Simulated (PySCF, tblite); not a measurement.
**C₅H₇Br: geometry, infrared bands and NMR shifts**

Aim: predict the infrared bands and NMR shifts of C₅H₇Br (`Br[C@@H]1CC12CC2`).

The runs use tblite 0.8.0 and PySCF 2.14.0, with density-fitted response routines of our own; the level of theory stands in each step. All values are computed, except where a source is named. Atoms are numbered from 0 throughout.

### 1 The molecule as given

13 atoms, charge 0, multiplicity 1; geometry from: force field or distance geometry start.

Bonds of the start (Å): Br0–C1 1.92, C1–C2 1.50, C2–C3 1.36, C3–C4 1.36, C4–C5 1.49, C3–C1 1.51, C5–C3 1.53, C1–H6 1.11, C2–H7 1.12, C2–H8 1.13, C4–H9 1.12, C4–H10 1.12, C5–H11 1.10, C5–H12 1.11.

### 2 Geometry optimisation with GFN2-xTB

The job: settings as JSON, then the geometry in Å.

```
{"job": {"kind": "relax", "xc": "GFN2-xTB", "basis": "xTB"}, "charge": 0, "multiplicity": 1}
Br    -0.802200     1.543400     1.742500
C     -1.032600     0.886300    -0.050700
C     -1.290700    -0.575800    -0.291600
C     -0.005300    -0.149500    -0.445300
C      1.300200     0.219300    -0.585500
C      1.003400    -0.655300     0.584000
H     -1.307800     1.586100    -0.870900
H     -1.645200    -1.107800     0.626400
H     -1.998000    -0.764500    -1.145900
H      1.977800    -0.255500    -1.338700
H      1.652100     1.251100    -0.339000
H      0.860500    -0.250800     1.596900
H      1.283400    -1.726500     0.500100
```

Command:

```sh
OMP_NUM_THREADS=1 python probes_run.py task.json out
```

The driver reads the jobs from task.json and runs them one after another.

Output:

```text
step      E/eV     max force
  0    -495.95800    6.740
  1    -496.71196    1.475
  2    -496.90655    1.004
  3    -497.05740    0.879
  4    -497.12535    0.841
  5    -497.25921    0.723
  6    -497.33618    0.787
  7    -497.39787    0.754
  8    -497.44589    0.603
  9    -497.49772    0.681
 10    -497.56184    0.762
 11    -497.64450    0.888
 12    -497.71323    0.641
 13    -497.75879    0.610
 14    -497.81020    0.566
 15    -497.85133    0.675
 16    -497.88195    0.435
 17    -497.90208    0.432
 18    -497.91966    0.372
 19    -497.93293    0.307
 20    -497.94269    0.289
 21    -497.95189    0.244
 22    -497.95889    0.182
 23    -497.96215    0.144
 24    -497.96426    0.121
 25    -497.96612    0.109
 26    -497.96827    0.151
 27    -497.97074    0.162
 28    -497.97301    0.120
 29    -497.97474    0.117
 30    -497.97600    0.084
 31    -497.97718    0.109
 32    -497.97847    0.105
 33    -497.97982    0.123
 34    -497.98114    0.128
 35    -497.98238    0.104
 36    -497.98347    0.095
 37    -497.98437    0.089
 38    -497.98507    0.065
 39    -497.98556    0.048
 40    -497.98591    0.046
 41    -497.98620    0.050
 42    -497.98648    0.040
 43    -497.98675    0.041
 44    -497.98694    0.027
 45    -497.98702    0.019
 46    -497.98705    0.016
 47    -497.98707    0.013
 48    -497.98710    0.013
 49    -497.98712    0.015
 50    -497.98714    0.010
 51    -497.98715    0.005
```

The steps of the relaxation: (not every step is listed)

```tsv
step	energy from step 0 (eV)	largest force (eV/Å)
0	0.0000	6.7405
1	-0.7540	1.4753
2	-0.9485	1.0043
3	-1.0994	0.8792
4	-1.1673	0.8409
5	-1.3012	0.7226
6	-1.3782	0.7873
7	-1.4399	0.7544
8	-1.4879	0.6026
11	-1.6865	0.8882
14	-1.8522	0.5655
17	-1.9441	0.4317
20	-1.9847	0.2890
23	-2.0041	0.1438
26	-2.0103	0.1507
29	-2.0167	0.1170
32	-2.0205	0.1050
35	-2.0244	0.1035
38	-2.0271	0.0653
41	-2.0282	0.0500
44	-2.0289	0.0270
46	-2.0290	0.0163
47	-2.0291	0.0131
48	-2.0291	0.0125
49	-2.0291	0.0153
50	-2.0291	0.0104
51	-2.0291	0.0054
```

Distances of close pairs at the start and the end, largest changes first:

```tsv
bond	before (Å)	after (Å)	change (Å)
C2–C3	1.363	1.482	+0.119
C3–C4	1.364	1.481	+0.117
C3–C5	1.527	1.478	-0.049
C2–H8	1.125	1.082	-0.044
C1–C3	1.511	1.472	-0.040
C4–H9	1.119	1.080	-0.039
C2–H7	1.119	1.081	-0.038
C4–H10	1.118	1.080	-0.037
```

The next job starts from the end point, and lists it.

### 3 Infrared spectrum with GFN2-xTB

The job: settings as JSON, then the geometry in Å.

```
{"job": {"kind": "ir", "xc": "GFN2-xTB", "basis": "xTB"}, "charge": 0, "multiplicity": 1}
Br    -1.646517     1.318868     1.950352
C     -1.089382     0.912451     0.142376
C     -1.353360    -0.470028    -0.404138
C      0.021861    -0.027623    -0.074554
C      1.362161     0.012078    -0.702286
C      1.178666    -0.530782     0.696215
H     -1.217400     1.779259    -0.490700
H     -1.829719    -1.189020     0.247761
H     -1.652752    -0.554071    -1.439980
H      1.572353    -0.686311    -1.499066
H      1.847188     0.970052    -0.821440
H      1.533191     0.061705     1.527471
H      1.269323    -1.596092     0.850262
```

Output:

```text
mode    cm-1     km/mol
  1     117.1      1.88
  2     180.5      1.42
  3     288.9      2.39
  4     315.7      2.81
  5     393.4      0.56
  6     578.3      5.71
  7     670.3      1.15
  8     795.0      0.27
  9     861.7      0.21
 10     912.7      2.40
 11     934.4      2.10
 12     970.5      0.82
 13    1012.3      5.62
 14    1042.3      3.41
 15    1065.9      2.70
 16    1072.4      0.69
 17    1078.2      1.83
 18    1112.5      6.84
 19    1133.5      0.27
 20    1139.9      3.57
 21    1168.6      3.43
 22    1215.6     50.85
 23    1424.7      4.46
 24    1430.0      0.62
 25    1449.8      2.63
 26    1619.7      3.44
 27    3052.1      6.48
 28    3068.4     13.11
 29    3079.0      8.61
 30    3080.6      5.12
 31    3081.9      7.40
 32    3083.4     36.86
 33    3098.7     42.17
```

The strongest bands and the atoms that carry them (share of the mass-weighted mode):

```tsv
cm⁻¹	km/mol	atoms
1112	6.8	C3 32 %, H6 17 %, C5 12 %
1216	50.9	H6 58 %, C1 21 %
3052	6.5	H6 89 %
3068	13.1	H8 79 %, H7 15 %
3079	8.6	H11 33 %, H9 31 %, H10 19 %, H12 11 %
3082	7.4	H7 44 %, H12 21 %, H10 11 %
3083	36.9	H12 32 %, H9 32 %, H7 21 %
3099	42.2	H12 28 %, H9 23 %, H10 20 %, H11 19 %
```

### 4 NMR shieldings: PBE0/pcSseg-1

Settings changed since step 3:

```diff
@@ -1,2 +1,2 @@
-{"job": {"kind": "ir", "xc": "GFN2-xTB", "basis": "xTB"}, "charge": 0, "multiplicity": 1}
+{"job": {"kind": "nmr", "xc": "PBE0", "basis": "pcSseg-1"}, "charge": 0, "multiplicity": 1}
 Br    -1.646517     1.318868     1.950352
```

Level: GIAO PBE0/pcSseg-1 NMR shielding, non-relativistic, gas phase.

Output:

```text
coarse grid: 50536 points
cycle   1  E = -2767.9654613070  dE = -2.349e-01  |g| = 7.285e-01  |ddm| = 3.345e+00
cycle   2  E = -2767.9671688979  dE = -1.708e-03  |g| = 4.521e-01  |ddm| = 5.641e-01
cycle   3  E = -2767.9924111999  dE = -2.524e-02  |g| = 1.505e-01  |ddm| = 4.540e-01
cycle   4  E = -2767.9976217890  dE = -5.211e-03  |g| = 3.247e-02  |ddm| = 1.750e-01
cycle   5  E = -2767.9978165465  dE = -1.948e-04  |g| = 7.376e-03  |ddm| = 3.052e-02
cycle   6  E = -2767.9978297371  dE = -1.319e-05  |g| = 1.560e-03  |ddm| = 9.558e-03
cycle   7  E = -2767.9978302740  dE = -5.369e-07  |g| = 8.482e-04  |ddm| = 2.601e-03
final grid: 106720 points
cycle   8  E = -2767.9977806674  dE =  1.807e-07  |g| = 1.263e-03  |ddm| = 2.703e-03
cycle   9  E = -2767.9977801229  dE =  5.445e-07  |g| = 1.944e-03  |ddm| = 3.123e-03
cycle  10  E = -2767.9977810537  dE = -9.308e-07  |g| = 1.057e-04  |ddm| = 1.944e-03
cycle  11  E = -2767.9977810561  dE = -2.353e-09  |g| = 6.860e-06  |ddm| = 9.587e-05
cycle  12  E = -2767.9977810561  dE =  1.364e-12  |g| = 4.132e-06  |ddm| = 1.502e-05
converged SCF energy = -2767.9977810561

GIAO shielding tensors (ppm)
atom      isotropic    diamagn.    paramagn.     s11        s22        s33       span
  0 Br    2224.781    3121.919    -897.138   1665.242   1967.422   3041.680   1376.438
  1 C      144.358     248.039    -103.681     97.935    131.741    203.397    105.461
  2 C      166.234     249.585     -83.351    134.149    163.956    200.597     66.448
  3 C      167.635     251.126     -83.490    103.695    191.387    207.824    104.130
  4 C      174.063     250.176     -76.113    148.803    174.331    199.053     50.250
  5 C      175.790     249.670     -73.880    147.605    175.975    203.789     56.184
  6 H       28.356      29.981      -1.625     19.688     27.627     37.751     18.062
  7 H       30.509      30.050       0.458     24.718     28.929     37.879     13.162
  8 H       30.300      30.246       0.054     24.612     26.474     39.815     15.203
  9 H       30.743      30.148       0.596     24.763     26.904     40.563     15.800
 10 H       30.600      30.175       0.425     24.412     28.036     39.350     14.938
 11 H       30.530      29.893       0.637     25.029     28.121     38.440     13.412
 12 H       30.714      29.977       0.737     25.160     26.733     40.249     15.089
```

Run time: 18 s. Hardware: 1 thread of Arm Neoverse V1, shared host; peak memory 0.81 GiB.

Shifts follow as δ = σ(reference) − σ, with reference shieldings (ppm) from runs at the same level and on the same kind of geometry: ¹H TMS 31.72, ¹³C TMS 186.9, ⁷⁹Br HBr 2622. The references are single molecules in the gas phase.

```tsv
atoms	environment	σ (ppm)	δ (ppm)	δ scaled to CDCl3
C1	three-membered-ring carbon bearing a halogen	144.4	42.6	24.8
C2	three-membered-ring carbon	166.2	20.7	18.3
C3	three-membered-ring carbon	167.6	19.3	16.9
C4	three-membered-ring carbon	174.1	12.9	10.6
C5	three-membered-ring carbon	175.8	11.1	9.0
H6	hydrogen on a three-membered-ring carbon bearing a halogen	28.36	3.36	3.27
H8	hydrogen on a three-membered-ring carbon	30.30	1.42	1.44
H7	hydrogen on a three-membered-ring carbon	30.51	1.21	1.24
H11	hydrogen on a three-membered-ring carbon	30.53	1.19	1.22
H10	hydrogen on a three-membered-ring carbon	30.60	1.12	1.16
H12	hydrogen on a three-membered-ring carbon	30.71	1.00	1.05
H9	hydrogen on a three-membered-ring carbon	30.74	0.97	1.02
Br0	bromine bonded to C	2225	397	–
```

The scaled column applies a straight-line fit of computed shieldings to shifts measured in CDCl3, with any fitted terms for Cl, Br or S neighbours (root-mean-square error 0.16 ppm for H, 1.9 ppm for C).

Charges from the same density, by scheme (e):

```tsv
atoms	Mulliken	IAO	Hirshfeld	ESP fit
Br0	-0.13	-0.06	-0.06	-0.10
C1	-0.19	-0.18	-0.03	-0.29
C2	-0.08	-0.29	-0.09	-0.29
C3	-0.25	-0.01	-0.01	0.26
C4	-0.17	-0.29	-0.08	-0.29
C5	-0.15	-0.28	-0.08	-0.28
```

Mayer bond orders: Br0–C1 1.01, C1–C2 0.93, C2–C3 0.92, C3–C4 0.93, C4–C5 0.99, C3–C1 0.87, C5–C3 0.93.

Ring of atoms C1, C2, C3: NICS(0) -38.5, NICS(1) -6.6, NICS(1)zz -17.7 ppm (means of both faces).

The two faces differ (NICS(1)zz -14.7 and -20.7 ppm).

In rings of three or four atoms NICS is ruled by the nearby σ bonds, so it says little on aromaticity.

Ring of atoms C3, C4, C5: NICS(0) -40.3, NICS(1) -6.8, NICS(1)zz -19.4 ppm (means of both faces).

In rings of three or four atoms NICS is ruled by the nearby σ bonds, so it says little on aromaticity.

### 5 What came out

```
                                 quantity                                         value
strongest single infrared mode (GFN2-xTB)                          1216 cm⁻¹, 51 km/mol
             zero-point energy (GFN2-xTB)                                 65.1 kcal/mol
   ¹³C shifts against TMS (PBE0/pcSseg-1)              42.6, 20.7, 19.3, 12.9, 11.1 ppm
    ¹H shifts against TMS (PBE0/pcSseg-1)  3.36, 1.42, 1.21, 1.19, 1.12, 1.00, 0.97 ppm
  ⁷⁹Br shifts against HBr (PBE0/pcSseg-1)                                       397 ppm
```

**Reading.** Relaxing lowered the energy by 2.029 eV in 51 steps; the close pair that moved most is C2–C3, from 1.363 to 1.482 Å. No mode is imaginary among the 33: a minimum at this level. The strongest single mode, at 1216 cm⁻¹, moves mainly H6. Unscaled tight-binding wavenumbers are off by several per cent, some by more. Its intensities can rank the bands wrongly. C1 stands next to heavy halogen, whose spin-orbit shielding this run leaves out, so the computed shift lies too far downfield, most of all for carbon beside Br or I. The most deshielded hydrogen is H6 (hydrogen on a three-membered-ring carbon bearing a halogen), at 3.36 ppm: its carbon carries Br, which withdraws density. At PBE0/pcSseg-1: The largest span, 1376 ppm, is at Br0, where the paramagnetic term is -897 ppm. Spin-orbit coupling is left out, which matters for shieldings and couplings at and beside the heavy atoms.
